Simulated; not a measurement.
# ThAs2 (UAs2 type): from the first guess to the electronic structure

What volume does ThAs2 (UAs2 type) take, and is it a metal or an insulator at this level? The pressure is brought towards zero step by step, and the electronic structure follows.

Method: DFT PBE, scalar-relativistic, plane waves, PAW.

2 further runs of the same task are left out: 2 that didn't finish.

## (1) The system as given

The structure is tetragonal, space group P4/nmm (No. 129). The conventional cell has a = 4.443 Å, b = 4.443 Å, c = 7.833 Å, α = 90.00°, β = 90.00°, γ = 90.00°. Th (site symmetry 4mm) is surrounded by 9 As at 2.74 to 3.48 Å. Around As (site symmetry 4mm) lie 5 Th at 3.34 to 3.48 Å. As (site symmetry -4m2) has 4 Th at 2.74 Å as nearest neighbours.

Structure file:

```cif
data_structure
_symmetry_space_group_name_H-M 'P 1'
_symmetry_Int_Tables_number 1
_cell_length_a 4.4429
_cell_length_b 4.4429
_cell_length_c 7.8329
_cell_angle_alpha 90.000
_cell_angle_beta 90.000
_cell_angle_gamma 90.000
_cell_volume 154.62
loop_
_atom_site_label
_atom_site_type_symbol
_atom_site_fract_x
_atom_site_fract_y
_atom_site_fract_z
_atom_site_occupancy
Th1 Th 0.50000 0.00000 0.20580 1
Th2 Th 0.00000 0.50000 0.79420 1
As1 As 0.50000 0.00000 0.64970 1
As2 As 0.00000 0.50000 0.35030 1
As3 As 0.00000 0.00000 0.00000 1
As4 As 0.50000 0.50000 0.00000 1
```

## (2) At the starting volume (PBE, 4×4×4 mesh)

input.yaml reads:

```yaml
crystal:
  lattice:
    - [4.442894623, 0.0, 0.0]
    - [0.0, 4.442894623, 0.0]
    - [0.0, 0.0, 7.8328988901]
  atoms:
    - { symbol: Th, position: [0.5, 0.0, 0.2058] }
    - { symbol: Th, position: [0.0, 0.5, 0.7942] }
    - { symbol: As, position: [0.5, 0.0, 0.6497] }
    - { symbol: As, position: [0.0, 0.5, 0.3503] }
    - { symbol: As, position: [0.0, 0.0, 0.0] }
    - { symbol: As, position: [0.5, 0.5, 0.0] }
basis:
  ecutwfc: 420
  ecutrho_ratio: 4
kpoints:
  mp_grid: { grid: [4, 4, 4] }
hamiltonian:
  xc: pbe
scf:
  occupations: { method: gaussian, width: 0.05 }
output:
  forces: true
  stress: true
  eigenvalues: true
```

On the command line:

```
dft run input.yaml --threads 4 --pin off --max-ram 8192MiB --backend cpu --events-out ev --progress --plain --runs-dir out
```

The program printed (excerpt; [...] marks lines left out):

```text
Warning: RAYON_NUM_THREADS=4 ignored (pool sized by the plan → 4); use --threads N
[...]
Pseudopotentials: kind: paw
Pseudopotential: Th, paw, valence charge 12, recommended cutoff 420 eV (normal), Th.paw
Pseudopotential: As, paw, valence charge 15, recommended cutoff 420 eV (normal), As.paw
Functional definition: PBE
[...]
Crystal: 6 atoms, lattice volume = 154.616 Å³
Basis set: ecut = 420 eV, 3027 PW (Γ), exchange–correlation on 60×60×108 points (8 copies of the dense FFT grid, shifted against one another)
Bands: 51, of which v1, the nominal top of the filled ones, is band 42 counted from 1 (41 counted from 0)
Symmetry: 16 space group operations
Space group: P4/nmm (ITA 129), of the structure as read, at distance tolerance 5.4e-5 Å
[...]
SCF converged after 9 iterations
Free energy (F): -45894.035603 eV
[...]
E sigma→0 (E₀):  -45894.027698 eV
Entropy (-TS):   -0.015809 eV (-2.635 meV/atom)
Fermi energy:    11.576754 eV
[...]
--- Forces (eV/Å), atoms counted from 1 ---
  atom   1  Th     0.00000000     0.00000000     4.56564443
  atom   2  Th     0.00000000     0.00000000    -4.56564443
  atom   3  As     0.00000000     0.00000000     0.20949465
  atom   4  As     0.00000000     0.00000000    -0.20949465
  atom   5  As     0.00000000     0.00000000    -0.00000000
  atom   6  As     0.00000000     0.00000000     0.00000000
[...]
--- Stress (GPa, compression-positive) ---
        5.525413       0.000000       0.000000
        0.000000       5.525413       0.000000
        0.000000       0.000000       7.701566
  P = ⅓ Tr σ = 6.2508 GPa (62.508 kbar)
--- Band table (eV; the first three rows and the last of 18) ---
[...]
```

Wall time 2 s (4 threads of Intel Xeon Platinum 8488C (Sapphire Rapids), shared host); peak memory 0.63 GiB.

Result: volume 25.769 Å³/atom, pressure 6.25 GPa, metallic.

## (3) Shape and atoms relaxed at this volume (PBE, 4×4×4 mesh)

Edit input.yaml of step 2 so:

```diff
@@ -25 +25,5 @@
   eigenvalues: true
+relax:
+  f_tol: 0.04
+  max_steps: 40
+  cell: { stress_tol: 0.4, fix: [volume] }
```

On the command line:

```
dft run input.yaml --threads 4 --pin off --max-ram 8192MiB --backend cpu --events-out ev --progress --plain --runs-dir out
```

The program printed:

```text
Warning: RAYON_NUM_THREADS=4 ignored (pool sized by the plan → 4); use --threads N
Engine: dft, x86_64-unknown-linux-gnu
[... 4 set-up lines as earlier in the session ...]
  parameter kappa = 0.804
  parameter beta = 0.06672455060314922
  exchange = pbe_x(kappa = kappa, mu = beta*pi^2/3)
  correlation = pbe_c(beta = beta)
Crystal: 6 atoms, lattice volume = 154.616 Å³
Basis set: ecut = 420 eV, 3027 PW (Γ), exchange–correlation on 60×60×108 points (8 copies of the dense FFT grid, shifted against one another)
Bands: 51, of which v1, the nominal top of the filled ones, is band 42 counted from 1 (41 counted from 0)
[... 2 set-up lines as earlier in the session ...]
k-points: 18 of 64
Non-local potential: Th, projectors of the file, l = 0: 3, l = 1: 2, l = 2: 2, l = 3: 3
Non-local potential: As, projectors of the file, l = 0: 2, l = 1: 2, l = 2: 3, l = 3: 1
PAW form: soft (Blöchl's): semilocal exchange-correlation on the pseudo side does not see the compensation charge
PAW one-centre angular grid: Th, 590 points (default); XC on 64 Gauss nodes
PAW one-centre angular grid: As, 590 points (default); XC on 64 Gauss nodes
Initial density: superposition of atomic densities (neutral atoms: chi_scale 0, normalization atom), corrected by the library's trained network
Initial wavefunctions: pseudopotential atomic-orbital guess
Functional: x = pbe(κ = 0.804, μ = 0.2195149727645171), c = pbe(β = 0.06672455060314922)
SCF iter   1: F=—  HF=-45894.018519 eV  |F-HF|=—  |Δ(HF+E_count)|=         —  Δρ=7.08e-3  dr2=7.37e-2  ethr=1.77e-3  ⟨swp⟩=6.1  Hψ=3402  notcnv=0  defer=7
preconditioner: auto → Kerker (q_TF=auto, 2.464 Å⁻¹)  [metal: Δε(μ)=0.018 eV  Ē_g=10.159 eV  σ=0.050 eV  W_gap=0.20  n_scr=38 (ndim 8)  ℏωp=18.9 eV  f_vac=0.000  D(μ)=11.23/eV (n_scr^D=132)]
SCF iter   2: F=—  HF=-45894.029894 eV  |F-HF|=—  |Δ(HF+E_count)|=   1.14e-2  Δρ=4.08e-3  dr2=2.69e-2  ethr=8.78e-5  ⟨swp⟩=1.9  Hψ=1126  notcnv=0  defer=44
SCF iter   3: F=—  HF=-45894.035979 eV  |F-HF|=—  |Δ(HF+E_count)|=   6.09e-3  Δρ=4.97e-4  dr2=1.26e-3  ethr=3.20e-5  ⟨swp⟩=2.6  Hψ=1516  notcnv=0  defer=44
SCF iter   4: F=—  HF=-45894.035623 eV  |F-HF|=—  |Δ(HF+E_count)|=   3.56e-4  Δρ=3.30e-4  dr2=3.89e-4  ethr=1.50e-6  ⟨swp⟩=2.0  Hψ=1579  notcnv=0  defer=44
SCF iter   5: F=—  HF=-45894.035570 eV  |F-HF|=—  |Δ(HF+E_count)|=   5.35e-5  Δρ=1.12e-4  dr2=9.58e-5  ethr=4.63e-7  ⟨swp⟩=2.0  Hψ=1087  notcnv=0  defer=44
SCF iter   6: F=—  HF=-45894.035601 eV  |F-HF|=—  |Δ(HF+E_count)|=   3.13e-5  Δρ=5.69e-5  dr2=1.06e-5  ethr=1.14e-7  ⟨swp⟩=2.0  Hψ=987  notcnv=0  defer=45
SCF iter   7: F=—  HF=-45894.035603 eV  |F-HF|=—  |Δ(HF+E_count)|=   1.73e-6  Δρ=1.63e-5  dr2=1.09e-6  ethr=1.26e-8  ⟨swp⟩=2.0  Hψ=1412  notcnv=0  defer=45
SCF iter   8: F=—  HF=-45894.035603 eV  |F-HF|=—  |Δ(HF+E_count)|=   9.20e-9  Δρ=9.16e-6  dr2=1.89e-7  ethr=1.30e-9  ⟨swp⟩=2.0  Hψ=1591  notcnv=0  defer=45
SCF iter   9: F=-45894.035603 eV  HF=-45894.035603 eV  |F-HF|=2.51e-8  |Δ(HF+E_count)|=   5.10e-8  Δρ=3.82e-6  dr2=3.37e-8  ethr=1.19e-10  ⟨swp⟩=12.3  Hψ=3906  notcnv=0
SCF 1 converged in 9 iterations: F = -45894.035603 eV  dr2 = 3.37e-8
relax step   1: F+E_penalty+E_count = -45894.03560283 eV  Δ(F+E_penalty+E_count) = +0.000e0 eV  max|allowed force component| = 4.566e0 eV/Å  Δτ_max = 0.0000 Å  P = +6.251 GPa  Ω = 154.616 Å³  fix = [volume]  reactions: volume +6.251 GPa  (9 SCF iters, dr2 threshold 1.00e-7 eV, accepted)
[... from here on, the SCF cycles and remarks between the steps are left out ...]
relax step   2: F+E_penalty+E_count = -45895.68933733 eV  Δ(F+E_penalty+E_count) = -1.654e0 eV  max|allowed force component| = 3.800e0 eV/Å  Δτ_max = 0.1951 Å  P = +0.358 GPa  Ω = 154.616 Å³  energy of the carried Pulay correction = +1.476e-17 eV  fix = [volume]  reactions: volume +0.358 GPa  (9 SCF iters, dr2 threshold 6.00e-7 eV, accepted)
relax step   3: F+E_penalty+E_count = -45897.03825072 eV  Δ(F+E_penalty+E_count) = -1.349e0 eV  max|allowed force component| = 2.139e0 eV/Å  Δτ_max = 0.1955 Å  P = -3.554 GPa  Ω = 154.616 Å³  energy of the carried Pulay correction = +7.379e-18 eV  fix = [volume]  reactions: volume -3.554 GPa  (8 SCF iters, dr2 threshold 6.00e-7 eV, accepted)
relax step   4: F+E_penalty+E_count = -45897.82169559 eV  Δ(F+E_penalty+E_count) = -7.834e-1 eV  max|allowed force component| = 1.648e-1 eV/Å  Δτ_max = 0.1950 Å  P = -5.517 GPa  Ω = 154.616 Å³  energy of the carried Pulay correction = +1.749e-15 eV  fix = [volume]  reactions: volume -5.517 GPa  (9 SCF iters, dr2 threshold 6.00e-7 eV, accepted)
relax step   5: F+E_penalty+E_count = -45897.91808195 eV  Δ(F+E_penalty+E_count) = -9.639e-2 eV  max|allowed force component| = 4.289e-2 eV/Å  Δτ_max = 0.0026 Å  P = -5.428 GPa  Ω = 154.616 Å³  energy of the carried Pulay correction = +7.379e-18 eV  fix = [volume]  reactions: volume -5.428 GPa  (6 SCF iters, dr2 threshold 6.00e-7 eV, accepted)
relax step   6: F+E_penalty+E_count = -45897.95293485 eV  Δ(F+E_penalty+E_count) = -3.485e-2 eV  max|allowed force component| = 2.387e-1 eV/Å  Δτ_max = 0.0538 Å  P = -5.350 GPa  Ω = 154.616 Å³  energy of the carried Pulay correction = +7.379e-18 eV  fix = [volume]  reactions: volume -5.350 GPa  (6 SCF iters, dr2 threshold 6.00e-7 eV, accepted)
relax step   7: F+E_penalty+E_count = -45897.99549815 eV  Δ(F+E_penalty+E_count) = -4.256e-2 eV  max|allowed force component| = 3.081e-1 eV/Å  Δτ_max = 0.1283 Å  P = -5.083 GPa  Ω = 154.616 Å³  energy of the carried Pulay correction = +7.379e-18 eV  fix = [volume]  reactions: volume -5.083 GPa  (8 SCF iters, dr2 threshold 6.00e-7 eV, accepted)
relax step   8: F+E_penalty+E_count = -45897.97346138 eV  Δ(F+E_penalty+E_count) = +2.204e-2 eV  max|allowed force component| = 4.627e-1 eV/Å  Δτ_max = 0.0984 Å  P = -4.624 GPa  Ω = 154.616 Å³  energy of the carried Pulay correction = +2.214e-17 eV  fix = [volume]  (9 SCF iters, dr2 threshold 6.00e-7 eV, rejected (line search))
relax step   9: F+E_penalty+E_count = -45898.02701628 eV  Δ(F+E_penalty+E_count) = -3.152e-2 eV  max|allowed force component| = 9.780e-2 eV/Å  Δτ_max = 0.0479 Å  P = -5.045 GPa  Ω = 154.616 Å³  energy of the carried Pulay correction = +7.379e-18 eV  fix = [volume]  reactions: volume -5.045 GPa  (10 SCF iters, accepted)
relax step  10: F+E_penalty+E_count = -45898.02887698 eV  Δ(F+E_penalty+E_count) = -1.861e-3 eV  max|allowed force component| = 7.338e-2 eV/Å  Δτ_max = 0.0456 Å  P = -5.131 GPa  Ω = 154.616 Å³  energy of the carried Pulay correction = -3.690e-18 eV  fix = [volume]  reactions: volume -5.131 GPa  (7 SCF iters, dr2 threshold 5.98e-7 eV, accepted)
relax step  11: F+E_penalty+E_count = -45898.03116315 eV  Δ(F+E_penalty+E_count) = -2.286e-3 eV  max|allowed force component| = 4.310e-3 eV/Å  Δτ_max = 0.0195 Å  P = -5.071 GPa  Ω = 154.616 Å³  energy of the carried Pulay correction = +7.379e-18 eV  fix = [volume]  reactions: volume -5.071 GPa  (7 SCF iters, dr2 threshold 3.37e-7 eV, accepted)
relax step  12: F+E_penalty+E_count = -45898.03996076 eV  Δ(F+E_penalty+E_count) = -8.798e-3 eV  max|allowed force component| = 6.253e-3 eV/Å  Δτ_max = 0.0000 Å  P = -4.959 GPa  Ω = 154.616 Å³  fix = [volume]  reactions: volume -4.959 GPa  stress off target by 1.46e-1 GPa on what of the cell is left free  SCF on the basis re-selected at this cell (its energy is not comparable with the rows above)  (6 SCF iters)
basis re-selected at this cell: Δ(F+E_penalty+E_count) = -8.798e-3 eV, ΔP = +0.112 GPa vs the last step (what re-selecting the basis moved, of the pressure what is left beyond the Pulay correction that the steps carried, after the strain that the cell walked since its last selection, with what the two solves' SCF thresholds leave and, on support functions, any second-order correction that the steps lacked; it is no measure of the basis error at this ecutwfc). The dense FFT grid was sized anew with the basis: this SCF ran on 30×30×60 points, the steps before it on 30×30×54, so part of this shift can come from that change (see relax.cell in the input reference). This SCF's stress stands 1.46e-1 GPa from its target on what of the cell is left free (relax.cell.stress_tol is 4.00e-1 GPa) and its largest allowed force component is 6.25e-3 eV/Å (relax.f_tol is 4.00e-2 eV/Å): within both
SCF converged after 6 iterations
Free energy (F): -45898.039961 eV
Harris-Foulkes:  -45898.039961 eV  (|F-HF|=2.90e-9)
Internal energy: -45898.034313 eV  (E = F + TS)
E sigma→0 (E₀):  -45898.037137 eV
Entropy (-TS):   -0.005648 eV (-0.941 meV/atom)
Fermi energy:    11.742989 eV
--- Per-component energies (eV) ---
  E_band       = -892.986643
  E_kinetic    = 856.389601
  E_local      = -7750.007313  (includes V_loc(G=0)·N_el)
  E_nonlocal   = -2365.590650
  E_hartree    = 4100.307651
  E_xc         = -1092.700208
  E_vxc        = -669.591631  (∫ρ·V_xc dr)
  E_paw        = -31437.856074  (= ΣΔE_a)
  E_vpaw       = 835.199053  (= ΣTr[D̂ρ^β])
  E_aug_tail   = 0.000031  (compensation charges beyond the density's cutoff)
  E_ewald      = -8208.577351
  E_smearing   = -0.005648  (= −TS)
  E_closure    = -0.000000  (closes the sum)
  Σ components = -45898.039961   (vs F -45898.039961, Δ=0.00e0)
--- Forces (eV/Å), atoms counted from 1 ---
  atom   1  Th     0.00000000     0.00000000    -0.00625292
  atom   2  Th     0.00000000     0.00000000     0.00625292
  atom   3  As     0.00000000     0.00000000    -0.00065724
  atom   4  As     0.00000000     0.00000000     0.00065724
  atom   5  As     0.00000000     0.00000000     0.00000000
  atom   6  As     0.00000000     0.00000000     0.00000000
  max |Σ_I F_I| component: 0.00e0 eV/Å
--- Stress (GPa, compression-positive) ---
       -5.031811       0.000000       0.000000
        0.000000      -5.031811       0.000000
        0.000000       0.000000      -4.812264
  P = ⅓ Tr σ = -4.9586 GPa (-49.586 kbar)
--- Band table (eV; the first three rows and the last of 18) ---
  k-point 0: bands = ["-27.6014", "-27.5988", "-23.8344", "-23.8171", "-23.7935", "-23.7734", "-23.6995", "-23.6995", "-23.6884", "-23.6884", "-23.6650", "-23.6430", "-22.5725", "-22.5723", "-22.5573", "-22.5573", "-22.5559", "-22.5559", "-22.5360", "-22.5349", "-22.5230", "-22.5223", "-5.7984", "-5.5385", "-5.4058", "-5.4058", "-5.3764", "-5.3764", "-0.4245", "1.7615", "1.9936", "3.8890", "8.1056", "8.6675", "8.6675", "9.0729", "10.2555", "10.6857", "10.6857", "11.5191", "11.5644", "11.5644", "12.3445", "13.3158", "13.7722", "13.7722", "13.8405", "13.9334", "13.9334", "13.9585", "14.0594"]
[... 3 lines left out ...]
--- Relaxed structure (11 steps of the walk, 10 accepted, 1 SCFs on fresh bases) ---
  F+E_penalty+E_count = -45898.03996076 eV   max|allowed force component| = 6.253e-3 eV/Å   (the final SCF, on the basis selected at the relaxed cell)
  cell:  # Å, volume = 154.6160 Å³
    - [4.168360539778496, -4.384172936695791e-34, 0.0]
    - [-4.384172936695791e-34, 4.168360539778496, 0.0]
    - [0.0, 0.0, 8.898647307201244]
  atoms:
    - { symbol: Th, position: [0.5, -1.904965128388647e-37, 0.28195290113157573] }
    - { symbol: Th, position: [2.977389941407459e-36, 0.5, 0.7180470988684243] }
    - { symbol: As, position: [0.5, -3.5982674647342297e-37, 0.6364050641087171] }
    - { symbol: As, position: [-4.104847080357485e-35, 0.5, 0.3635949358912829] }
    - { symbol: As, position: [4.192334367735334e-35, 2.0107965244102492e-36, 1.8455528622671705e-19] }
    - { symbol: As, position: [0.5, 0.5, 1.8455528622671695e-19] }
```

It took 30 s on 4 threads of Intel Xeon Platinum 8488C (Sapphire Rapids), shared host; peak memory 0.67 GiB.

Step by step:

```csv
step,energy from step 1 (meV/atom),largest force component (eV/Å),pressure (GPa),volume (Å³/atom)
1,0.0,4.566,6.25,25.769
2,-275.6,3.800,0.36,25.769
3,-500.4,2.139,-3.55,25.769
4,-631.0,0.165,-5.52,25.769
5,-647.1,0.043,-5.43,25.769
6,-652.9,0.239,-5.35,25.769
7,-660.0,0.308,-5.08,25.769
8,-656.3,0.463,-4.62,25.769
9,-665.2,0.098,-5.05,25.769
10,-665.5,0.073,-5.13,25.769
11,-665.9,0.004,-5.07,25.769
12,-667.4,0.006,-4.96,25.769
```

Step 1 is the start. Step 8 was tried and not accepted. Step 12 repeats the geometry before it on a plane-wave basis chosen anew for the final cell, which shifts the energy by -1.5 meV/atom.

Result: volume 25.769 Å³/atom, pressure -4.96 GPa, no gap.

(Continued in part 2 of 3.)
